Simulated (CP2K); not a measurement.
**C2H5BO (SMILES B1CCO1) at GFN1-xTB**

Aim: the energy change on altering one bond length of C2H5BO at GFN1-xTB, from 2 runs. Input form: an ASE script.

The results are computed with CP2K 2026.2.

2 further runs of the same task are left out: 1 that didn't finish, 1 set aside as unsound or not needed.

### Step 1. The structure to begin with

C2H5BO has 9 atoms, charge 0, and is taken as a singlet. SMILES: `B1CCO1`. Geometry: relaxed at PBE0-D4/def2-TZVP.

Bond lengths: B1–C2 1.580 Å, C2–C3 1.533 Å, B1–O4 1.364 Å, C3–O4 1.455 Å, B1–H5 1.195 Å, C2–H6 1.091 Å, C2–H7 1.091 Å, C3–H8 1.092 Å, C3–H9 1.092 Å. Some angles: B1–C2–C3 80.2°, C2–B1–O4 95.4°, C2–C3–O4 93.7°, B1–O4–C3 90.7°, B1–C2–H6 117.4°, B1–C2–H7 117.4°, C3–C2–H6 115.4°, C3–C2–H7 115.4°, C2–B1–H5 139.9°, O4–B1–H5 124.7°.

### Step 2. Energy and gradient at GFN1-xTB

File molecule.xyz:

```xyz
9

B     -0.402600     0.301700    -1.082000
C      0.506000     0.617000     0.171000
C     -0.098600    -0.719600     0.617700
O     -0.884800    -0.878500    -0.596200
H     -0.697000     0.772800    -2.139500
H      0.236300     1.479000     0.782200
H      1.586200     0.614100     0.021000
H     -0.757600    -0.681300     1.487200
H      0.600600    -1.551500     0.721500
```

File run.py:

```python
import numpy as np
from ase.io import read
from ase.calculators.cp2k import CP2K

atoms = read("molecule.xyz")
atoms.set_cell([14.5, 15.0, 15.6])
atoms.center()
template = """
&FORCE_EVAL
    METHOD QS
    &DFT
        CHARGE 0
        MULTIPLICITY 1
        &QS
            METHOD XTB
            EPS_DEFAULT 1.0E-10
            &XTB
                GFN_TYPE 1
                CHECK_ATOMIC_CHARGES F
            &END XTB
        &END QS
        &POISSON
            PERIODIC NONE
            POISSON_SOLVER ANALYTIC
        &END POISSON
        &SCF
            SCF_GUESS ATOMIC
            EPS_SCF 1.0E-07
            MAX_SCF 40
            &OT ON
                MINIMIZER DIIS
                PRECONDITIONER FULL_SINGLE_INVERSE
            &END OT
            &OUTER_SCF
                EPS_SCF 1.0E-07
                MAX_SCF 10
            &END OUTER_SCF
        &END SCF
        &PRINT
            &MOMENTS
                PERIODIC F
                REFERENCE COM
                MAX_MOMENT 1
            &END MOMENTS
            &MO_CUBES
                NLUMO 1
                NHOMO -1
                WRITE_CUBE F
            &END MO_CUBES
            &HIRSHFELD OFF
            &END HIRSHFELD
        &END PRINT
    &END DFT
    &SUBSYS
    &END SUBSYS
&END FORCE_EVAL
"""
calculator = CP2K(command="cp2k.psmp -s", label="job", inp=template, basis_set=None, basis_set_file=None, potential_file=None, pseudo_potential=None, xc=None, cutoff=None, max_scf=None, charge=None, uks=False,
            force_eval_method=None, print_level="LOW", poisson_solver=None, stress_tensor=False)
atoms.calc = calculator
e = atoms.get_potential_energy()
f = atoms.get_forces()
print(f"energy = {e:.6f} eV")
print("forces (eV/angstrom):")
for s, v in zip(atoms.get_chemical_symbols(), f):
    print(f"{s:2s} {v[0]:10.5f} {v[1]:10.5f} {v[2]:10.5f}")
```

Run with:

```bash
$ OMP_NUM_THREADS=1 python run.py
```

Output:

```text
energy = -354.614482 eV
forces (eV/angstrom):
B    -0.15101    0.44280   -0.77202
C     0.03302    0.25815   -0.23291
C    -0.26802   -0.42922    0.01302
O     0.26773   -0.02792    0.50697
H     0.08966   -0.09426    0.26634
H     0.02304   -0.09291    0.06005
H    -0.03336   -0.05717    0.09192
H    -0.05042    0.04543    0.07261
H     0.08937   -0.04490   -0.00598
```

job.out:

```text
CP2K| version string:                                       CP2K version 2026.2
 CP2K| Input file name                                                   job.inp

[... 16 lines left out ...]
 *** WARNING in qs_kind_types.F:2330 :: Information provided in the input ***
[... 8 lines left out ...]
 *** WARNING in qs_kind_types.F:2330 :: Information provided in the input ***
[... 67 lines left out ...]
  Core Hamiltonian energy:                                    -13.19779589155688
[... 2 lines left out ...]
  DFTB3 3rd order energy:                                       0.00269012703716
[... 5 lines left out ...]
  outer SCF iter =    1 RMS gradient =   0.65E-07 energy =        -13.0318429775
[... 3 lines left out ...]
 TB_DIPOLE| Ref. Point [Bohr]      12.61028765      13.85627660      14.98806549
[... 2 lines left out ...]
 TB_DIPOLE| Derivative [a.u.]       0.00000000       0.00000000       0.00000000
[... 34 lines left out ...]
 -------------------------------------------------------------------------------
```

Run time: 0.8 s. Hardware: 1 thread of Arm Neoverse V2, shared host.

### Step 3. The distorted shape at the same level

File molecule.xyz:

```xyz
9

B     -0.468510     0.305531    -0.995036
C      0.440090     0.620831     0.257964
C     -0.164510    -0.715769     0.704664
O     -0.950710    -0.874669    -0.509236
H     -0.762910     0.776631    -2.052536
H      0.170390     1.482831     0.869164
H      1.520290     0.617931     0.107964
H     -0.757600    -0.681300     1.487200
H      0.534690    -1.547669     0.808464
```

File cp2k_ase.py:

```python
import numpy as np
from ase.io import read
from ase.calculators.cp2k import CP2K

atoms = read("molecule.xyz")
atoms.set_cell([14.5, 15.0, 15.5])
atoms.center()
cp2k_input = """
&FORCE_EVAL
    METHOD QUICKSTEP
    &DFT
        CHARGE 0
        MULTIPLICITY 1
        &QS
            METHOD XTB
            EPS_DEFAULT 1.0E-10
            &XTB
                GFN_TYPE 1
                CHECK_ATOMIC_CHARGES F
            &END XTB
        &END QS
        &POISSON
            PERIODIC NONE
            POISSON_SOLVER ANALYTIC
        &END POISSON
        &SCF
            SCF_GUESS ATOMIC
            EPS_SCF 1.0E-07
            MAX_SCF 40
            &OT ON
                MINIMIZER DIIS
                PRECONDITIONER FULL_SINGLE_INVERSE
            &END OT
            &OUTER_SCF
                EPS_SCF 1.0E-07
                MAX_SCF 10
            &END OUTER_SCF
        &END SCF
        &PRINT
            &MOMENTS
                PERIODIC F
                REFERENCE COM
                MAX_MOMENT 1
            &END MOMENTS
            &MO_CUBES
                NLUMO 1
                NHOMO -1
                WRITE_CUBE F
            &END MO_CUBES
            &HIRSHFELD OFF
            &END HIRSHFELD
        &END PRINT
    &END DFT
    &SUBSYS
    &END SUBSYS
&END FORCE_EVAL
"""
calc = CP2K(command="cp2k.psmp -s", label="job", inp=cp2k_input, basis_set=None, basis_set_file=None, potential_file=None, pseudo_potential=None, xc=None, cutoff=None, max_scf=None, charge=None, uks=False,
            force_eval_method=None, print_level="LOW", poisson_solver=None, stress_tensor=False)
atoms.calc = calc
print("E / eV:", round(atoms.get_potential_energy(), 6))
forces = atoms.get_forces()
print(np.array2string(forces, precision=5, suppress_small=True))
print("largest force / (eV/A): %.4f" % np.linalg.norm(forces, axis=1).max())
```

Run with:

```bash
$ OMP_NUM_THREADS=1 python cp2k_ase.py
```

Output:

```text
E / eV: -354.361302
[[-0.16387  0.43644 -0.77697]
 [ 0.12367  0.26713 -0.32407]
 [ 2.59079 -0.64042 -3.58328]
 [ 0.2703  -0.02905  0.30808]
 [ 0.08203 -0.08665  0.26478]
 [ 0.01836 -0.10067  0.07257]
 [-0.03482 -0.04128  0.07797]
 [-3.08247  0.25865  4.07321]
 [ 0.19602 -0.06414 -0.11227]]
largest force / (eV/A): 5.1146
```

job.out:

```text
CP2K| version string:                                       CP2K version 2026.2
 CP2K| Input file name                                                   job.inp

[... 16 lines left out ...]
 *** WARNING in qs_kind_types.F:2330 :: Information provided in the input ***
[... 8 lines left out ...]
 *** WARNING in qs_kind_types.F:2330 :: Information provided in the input ***
[... 67 lines left out ...]
  Core Hamiltonian energy:                                    -13.21005015110515
[... 2 lines left out ...]
  DFTB3 3rd order energy:                                       0.00264644501491
[... 5 lines left out ...]
  outer SCF iter =    1 RMS gradient =   0.62E-07 energy =        -13.0225388154
[... 3 lines left out ...]
 TB_DIPOLE| Ref. Point [Bohr]      12.61253460      13.85614600      14.97278354
[... 2 lines left out ...]
 TB_DIPOLE| Derivative [a.u.]       0.00000000       0.00000000       0.00000000
[... 34 lines left out ...]
 -------------------------------------------------------------------------------
```

Wall time 0.8 s (1 thread of Arm Neoverse V2, shared host).

### Step 4. What came out

At GFN1-xTB:

| quantity | value |
| --- | --- |
| first shape: total energy | -13.03184 Eh |
| first shape: dipole moment (from atomic charges alone) | 1.90 D |
| first shape: HOMO energy | -11.95 eV |
| first shape: dispersion energy | -5.46 kJ/mol |
| distorted shape: total energy | -13.02254 Eh |
| distorted shape: dipole moment (from atomic charges alone) | 1.90 D |
| distorted shape: HOMO energy | -11.93 eV |
| distorted shape: dispersion energy | -5.47 kJ/mol |
| energy change with the C3–H8 bond shortened from 1.092 to 0.983 Å | 0.253 eV |

What this shows: With the C3–H8 bond shortened from 1.092 to 0.983 Å the energy rises by 0.25 eV (24.4 kJ/mol). The first shape isn't relaxed at this level, so the change isn't measured from a minimum. The dipole (first shape) comes from point charges on the atoms alone, without atomic dipoles, so it is partial. The dipole (distorted shape) comes from point charges on the atoms alone, without atomic dipoles, so it is partial.
